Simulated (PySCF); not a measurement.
# MnI3−: ligand-field states, part 2 of 2

PySCF 2.14.0. Atoms count from 0. Earlier steps stand in the parts before.

## (5) Ligand-field states: state-averaged CASSCF (pyramidal angle at 105°) in water

What the job is given:

```
{"job": {"kind": "lf", "basis": {"metal": "x2c-TZVPall", "ligand": "x2c-SVPall"}, "nevpt": true, "solvent": "water", "reuse": true}, "charge": -1, "metal": "Mn", "open_shell": "d5"}
Mn     0.000000     0.000000     0.000000
I      2.617659     0.000000    -0.701400
I     -1.308829     2.266959    -0.701400
I     -1.308829    -2.266959    -0.701400
```

Level: state-averaged CASSCF of the metal d shell, SC-NEVPT2 on the averaged canonical orbitals, state-interaction spin-orbit coupling.

Output:

```text
basis functions 156, electrons 185, active (5e, 5o)
start from the orbitals of the previous structure
stage 1: DIIS on the effective Fock matrix, level shift 0.30
cycle   1  E = -22493.3004403939  dE = -2.249e+04  max|g| = 1.137e+00
cycle   2  E = -22493.6773941903  dE = -3.770e-01  max|g| = 1.933e-01
cycle   3  E = -22493.6958921971  dE = -1.850e-02  max|g| = 1.282e-01
cycle   4  E = -22493.7339461024  dE = -3.805e-02  max|g| = 9.416e-02
cycle   5  E = -22493.6461106208  dE =  8.784e-02  max|g| = 2.399e-01
cycle   6  E = -22493.5440013355  dE =  1.021e-01  max|g| = 3.737e-01
cycle   7  E = -22493.2731054176  dE =  2.709e-01  max|g| = 6.131e-01
cycle   8  E = -22492.9206503944  dE =  3.525e-01  max|g| = 8.579e-01
cycle   9  E = -22492.4035766742  dE =  5.171e-01  max|g| = 9.999e-01
cycle  10  E = -22491.8715371432  dE =  5.320e-01  max|g| = 1.290e+00
cycle  11  E = -22491.4500279235  dE =  4.215e-01  max|g| = 1.259e+00
cycle  12  E = -22490.9666957260  dE =  4.833e-01  max|g| = 1.284e+00
cycle  13  E = -22490.3550617472  dE =  6.116e-01  max|g| = 1.442e+00
cycle  14  E = -22490.0746562773  dE =  2.804e-01  max|g| = 1.636e+00
cycle  15  E = -22489.9051342136  dE =  1.695e-01  max|g| = 1.732e+00
stage 2: quasi-Newton rotations from the point of smallest gradient
cycle  17  E = -22493.7509432324  dE = -1.700e-02  max|g| = 9.185e-02
cycle  18  E = -22493.7541814495  dE = -3.238e-03  max|g| = 1.881e-02
cycle  19  E = -22493.7543963735  dE = -2.149e-04  max|g| = 2.940e-03
cycle  20  E = -22493.7544111048  dE = -1.473e-05  max|g| = 8.927e-04
cycle  21  E = -22493.7544126708  dE = -1.566e-06  max|g| = 2.027e-04
cycle  22  E = -22493.7544127506  dE = -7.977e-08  max|g| = 4.626e-05
cycle  23  E = -22493.7544127572  dE = -6.621e-09  max|g| = 1.245e-05
cycle  24  E = -22493.7544127576  dE = -3.711e-10  max|g| = 2.417e-06
converged average energy = -22493.7544127576

 mult deg   label        CASSCF/cm-1   NEVPT2/cm-1
   6   1   6A1                 0.0           0.0
   4   1   4A2             29236.4       26190.0
   4   2   4E              29377.0       26477.1
   4   1   4A1             29408.4       26649.8
   4   2   4E              29661.4       27026.8
   4   2   4E              29827.1       27209.6
   4   1   4A1             29930.0       27376.5
   4   2   4E              33849.9       29323.7
   4   1   4A2             34646.4       30575.0
   4   2   4E              36843.7       32074.0
   4   1   4A1             36771.1       32244.0
   4   2   4E              37785.8       33603.7
   2   1   2A1             41989.9       38716.2
   2   2   2E              42112.3       39029.4
   2   1   2A2             42162.6       39135.5
   2   2   2E              42197.8       39213.0
   2   1   2A2             42297.8       39293.9
   2   2   2E              42312.3       39384.1
   2   1   2A1             42347.4       39472.8
   2   2   2E              42379.2       39514.2
   2   1   2A1             42453.0       39652.0
   2   1   2A1             47137.3       40660.7
   2   2   2E              47230.4       41093.1
   2   2   2E              47916.5       41839.8
   2   1   2A2             48763.3       42780.1
   2   1   2A2             49111.7       43679.6
   2   2   2E              49334.5       43777.3
   2   1   2A1             49657.6       43934.5
   4   1   4A2             50084.9       44009.1
   4   1   4A2             50587.2       44496.8
   2   2   2E              49901.4       44505.2
   4   2   4E              50528.7       44580.5
   4   1   4A1             50469.3       44612.5
   4   2   4E              50696.2       45013.6
   2   1   2A2             51112.5       45445.7
   2   2   2E              51236.5       45581.4
   2   2   2E              51541.0       46083.4
   2   2   2E              51609.2       46156.2
   2   1   2A1             51610.7       46212.5
   2   1   2A2             51845.2       46591.5
   2   1   2A1             53549.5       47696.4
   2   2   2E              52689.8       47790.5
   2   2   2E              53940.4       48305.9
   2   2   2E              54682.8       49323.7
   2   1   2A1             55232.7       50102.9
   2   1   2A2             55314.6       50148.7
   2   2   2E              55366.9       50242.5
   2   2   2E              58332.6       51618.4
   2   2   2E              58660.8       51921.1
   2   1   2A1             58331.2       52061.1
   2   1   2A2             58493.5       52221.6
   2   1   2A2             58939.8       52314.9
   2   1   2A1             63304.5       54282.2
   2   2   2E              71346.2       62325.4
   2   2   2E              71578.7       62386.2
   2   1   2A1             72395.4       64068.5
   2   2   2E              78396.3       68713.9
   2   1   2A1             78384.2       68721.9
   2   2   2E              78486.4       68838.8
   2   1   2A2             78672.9       69113.1

spin-orbit levels / cm-1
      0.00  x2  6A1 1.00
      1.57  x2  6A1 1.00
      2.35  x2  6A1 1.00
  26184.97  x2  4A2 0.99
  26186.29  x2  4A2 1.00
  26452.23  x2  4E 1.00
  26467.10  x2  4E 0.98
  26477.65  x2  4E 0.97 4A1 0.03
  26492.53  x2  4E 0.99
  26651.13  x2  4A1 0.98
  26655.79  x2  4A1 0.96 4E 0.03
  27012.74  x2  4E 1.00
  27025.89  x2  4E 1.00
  27032.33  x2  4E 1.00
  27036.93  x2  4E 1.00
  27182.27  x2  4E 0.99
  27202.06  x2  4E 1.00
  27217.84  x2  4E 1.00
  27235.90  x2  4E 1.00
  27378.27  x2  4A1 1.00
  27378.30  x2  4A1 0.99
  29083.16  x2  4E 0.99
  29204.72  x2  4E 0.98
  29341.42  x2  4E 0.97
  29502.29  x2  4E 0.98
  30533.26  x2  4A2 0.96
  30559.77  x2  4A2 0.97
  32049.49  x2  4E 0.98
  32079.00  x2  4E 0.92 4A1 0.05
  32092.26  x2  4E 0.84 4A1 0.14
```

Wall time 41 s (1 thread of Intel Xeon Platinum 8259CL at 2.50GHz, shared host); peak memory 0.48 GiB.

In short:

```csv
quantity,value
spin-orbit constant ζ,277 cm⁻¹
```

Powder susceptibility:

```csv
T (K),χT (cm³ K/mol),μ(eff)
2,4.265,5.84
20,4.385,5.92
100,4.386,5.92
300,4.386,5.92
```

## (6) Ligand-field states: state-averaged CASSCF (pyramidal angle at 110°) in water

What the job is given:

```
{"job": {"kind": "lf", "basis": {"metal": "x2c-TZVPall", "ligand": "x2c-SVPall"}, "nevpt": true, "solvent": "water", "reuse": true}, "charge": -1, "metal": "Mn", "open_shell": "d5"}
Mn     0.000000     0.000000     0.000000
I      2.546567     0.000000    -0.926875
I     -1.273284     2.205392    -0.926875
I     -1.273284    -2.205392    -0.926875
```

With the program's defaults for keys left out, this is: state-averaged CASSCF of the metal d shell, SC-NEVPT2 on the averaged canonical orbitals, state-interaction spin-orbit coupling.

Output:

```text
basis functions 156, electrons 185, active (5e, 5o)
start from the orbitals of the previous structure
stage 1: DIIS on the effective Fock matrix, level shift 0.30
cycle   1  E = -22493.2623743868  dE = -2.249e+04  max|g| = 1.054e+00
cycle   2  E = -22493.6694855001  dE = -4.071e-01  max|g| = 2.142e-01
cycle   3  E = -22493.6851493919  dE = -1.566e-02  max|g| = 1.486e-01
cycle   4  E = -22493.7323156142  dE = -4.717e-02  max|g| = 1.073e-01
cycle   5  E = -22493.6378462168  dE =  9.447e-02  max|g| = 2.595e-01
cycle   6  E = -22493.5434247004  dE =  9.442e-02  max|g| = 3.841e-01
cycle   7  E = -22493.3090595894  dE =  2.344e-01  max|g| = 5.979e-01
cycle   8  E = -22493.0599448805  dE =  2.491e-01  max|g| = 7.714e-01
cycle   9  E = -22492.7419848153  dE =  3.180e-01  max|g| = 8.716e-01
cycle  10  E = -22492.4453931463  dE =  2.966e-01  max|g| = 1.037e+00
cycle  11  E = -22492.0149602923  dE =  4.304e-01  max|g| = 9.853e-01
cycle  12  E = -22491.3733561681  dE =  6.416e-01  max|g| = 1.151e+00
cycle  13  E = -22490.6601008173  dE =  7.133e-01  max|g| = 1.342e+00
cycle  14  E = -22490.4024222301  dE =  2.577e-01  max|g| = 1.594e+00
cycle  15  E = -22490.2115179670  dE =  1.909e-01  max|g| = 1.658e+00
stage 2: quasi-Newton rotations from the point of smallest gradient
cycle  17  E = -22493.7442366274  dE = -1.192e-02  max|g| = 1.105e-01
cycle  18  E = -22493.7487946829  dE = -4.558e-03  max|g| = 9.129e-03
cycle  19  E = -22493.7489027744  dE = -1.081e-04  max|g| = 2.461e-03
cycle  20  E = -22493.7489154187  dE = -1.264e-05  max|g| = 5.197e-04
cycle  21  E = -22493.7489161216  dE = -7.029e-07  max|g| = 1.719e-04
cycle  22  E = -22493.7489161910  dE = -6.937e-08  max|g| = 3.755e-05
cycle  23  E = -22493.7489161944  dE = -3.387e-09  max|g| = 1.109e-05
cycle  24  E = -22493.7489161947  dE = -3.238e-10  max|g| = 1.619e-06
converged average energy = -22493.7489161947

 mult deg   label        CASSCF/cm-1   NEVPT2/cm-1
   6   1   6A1                 0.0           0.0
   4   1   4A2             29121.3       25951.7
   4   2   4E              29257.0       26223.3
   4   1   4A1             29464.4       26752.0
   4   2   4E              29675.7       27046.4
   4   2   4E              29817.9       27203.4
   4   1   4A1             29917.8       27364.9
   4   2   4E              34131.9       29793.0
   4   1   4A2             34843.3       30947.7
   4   2   4E              36847.4       32101.6
   4   1   4A1             36767.9       32183.0
   4   2   4E              37671.1       33463.9
   2   1   2A1             41774.1       38228.1
   2   2   2E              41975.5       38728.4
   2   1   2A2             42100.3       38947.7
   2   1   2A2             42148.3       39051.6
   2   2   2E              42144.1       39113.9
   2   2   2E              42230.0       39205.3
   2   1   2A1             42309.3       39451.8
   2   2   2E              42387.1       39518.2
   2   1   2A1             42464.5       39667.9
   2   1   2A1             46850.5       40393.0
   2   2   2E              47088.6       40893.9
   2   2   2E              47824.1       41722.3
   2   1   2A2             48862.7       43002.5
   2   2   2E              49328.3       43708.4
   4   1   4A2             49897.3       43796.6
   2   1   2A2             49239.0       43896.3
   2   1   2A1             49793.5       44113.6
   4   1   4A2             50549.0       44415.5
   4   2   4E              50457.5       44494.3
   4   1   4A1             50409.8       44556.0
   2   2   2E              49923.3       44564.9
   4   2   4E              50657.6       44912.6
   2   1   2A2             51304.6       45718.6
   2   2   2E              51427.3       45896.6
   2   2   2E              51738.2       46373.9
   2   2   2E              51920.6       46672.4
   2   1   2A2             51942.0       46777.1
   2   1   2A1             52095.9       46870.7
   2   2   2E              52746.7       47891.1
   2   1   2A1             53784.7       48091.9
   2   2   2E              53997.5       48401.5
   2   2   2E              54572.7       49230.9
   2   1   2A2             55149.4       49986.3
   2   1   2A1             55094.9       50051.6
   2   2   2E              55263.1       50146.3
   2   2   2E              58258.5       51489.7
   2   1   2A1             58133.6       51655.2
   2   2   2E              58558.8       51808.2
   2   1   2A2             58361.5       51932.7
   2   1   2A2             58840.8       52211.5
   2   1   2A1             63506.9       54566.7
   2   2   2E              71256.6       62180.2
   2   2   2E              71531.7       62348.5
   2   1   2A1             72129.5       63653.9
   2   2   2E              78389.4       68720.2
   2   1   2A1             78385.4       68769.7
   2   2   2E              78474.2       68821.0
   2   1   2A2             78596.3       69001.6

spin-orbit levels / cm-1
      0.00  x2  6A1 1.00
      1.27  x2  6A1 1.00
      1.90  x2  6A1 1.00
  25946.97  x2  4A2 1.00
  25946.99  x2  4A2 0.99
  26196.21  x2  4E 1.00
  26213.91  x2  4E 1.00
  26228.39  x2  4E 1.00
  26242.64  x2  4E 0.99
  26750.50  x2  4A1 1.00
  26752.68  x2  4A1 0.99
  27035.58  x2  4E 1.00
  27046.30  x2  4E 1.00
  27048.49  x2  4E 0.99
  27052.23  x2  4E 0.99
  27177.72  x2  4E 0.99
  27195.32  x2  4E 1.00
  27210.84  x2  4E 1.00
  27229.76  x2  4E 1.00
  27366.31  x2  4A1 0.99
  27366.51  x2  4A1 1.00
  29562.98  x2  4E 0.99
  29671.84  x2  4E 0.97
  29797.93  x2  4E 0.96
  29949.81  x2  4E 0.97
  30888.46  x2  4A2 0.95 4A1 0.03
  30922.19  x2  4A2 0.97
  32084.12  x2  4E 0.87 4A1 0.12
  32089.55  x2  4E 0.72 4A1 0.25
  32101.50  x2  4E 0.81 4A1 0.15
```

It took 45 s on 1 thread of Intel Xeon Platinum 8259CL at 2.50GHz, shared host; peak memory 0.49 GiB.

In short:

| quantity | value |
| --- | --- |
| spin-orbit constant ζ | 276 cm⁻¹ |

Powder susceptibility:

| T (K) | χT (cm³ K/mol) | μ(eff) |
| --- | --- | --- |
| 2 | 4.305 | 5.87 |
| 20 | 4.385 | 5.92 |
| 100 | 4.386 | 5.92 |
| 300 | 4.386 | 5.92 |

## (7) The runs side by side

From the NEVPT2 states (cm⁻¹; the spread is that of the fitted one-electron ligand-field levels):

```csv
step,setting,ground state,next state,orbital spread,Racah B,ζ,"μ(eff), 300 K"
2,as given,6A1',4A2'' at 26464,3349,870,278,5.92
3,pyramidal angle at 95,6A1,4A1 at 26488,3309,869,278,5.92
4,pyramidal angle at 100,6A1,4A2 at 26398,3199,868,278,5.92
5,pyramidal angle at 105,6A1,4A2 at 26190,3040,867,277,5.92
6,pyramidal angle at 110,6A1,4A2 at 25952,2866,866,276,5.92
```

## (8) Outcome

What follows sums up all 2 parts.

| quantity | value |
| --- | --- |
| spin-orbit constant ζ (step 2, state-averaged CASSCF in water) | 278 cm⁻¹ |
| ground multiplicity, μ(eff) at 300 K (step 2, 3 donors at 2.71 Å) | 6, 5.92 μB |
| ground multiplicity, μ(eff) at 300 K (step 3, 3 donors at 2.71 Å) | 6, 5.92 μB |
| ground multiplicity, μ(eff) at 300 K (step 4, 3 donors at 2.71 Å) | 6, 5.92 μB |
| ground multiplicity, μ(eff) at 300 K (step 5, 3 donors at 2.71 Å) | 6, 5.92 μB |
| ground multiplicity, μ(eff) at 300 K (step 6, 3 donors at 2.71 Å) | 6, 5.92 μB |

In words: In step 2, χT goes from 4.20 at 2 K to 4.39 cm³ K/mol at 300 K: nearly flat, so one level governs the whole range. The spread of the ligand-field levels runs from 2866 cm⁻¹ (pyramidal angle at 110) to 3349 cm⁻¹ (as given); μ(eff) at 300 K: 5.92 μB.
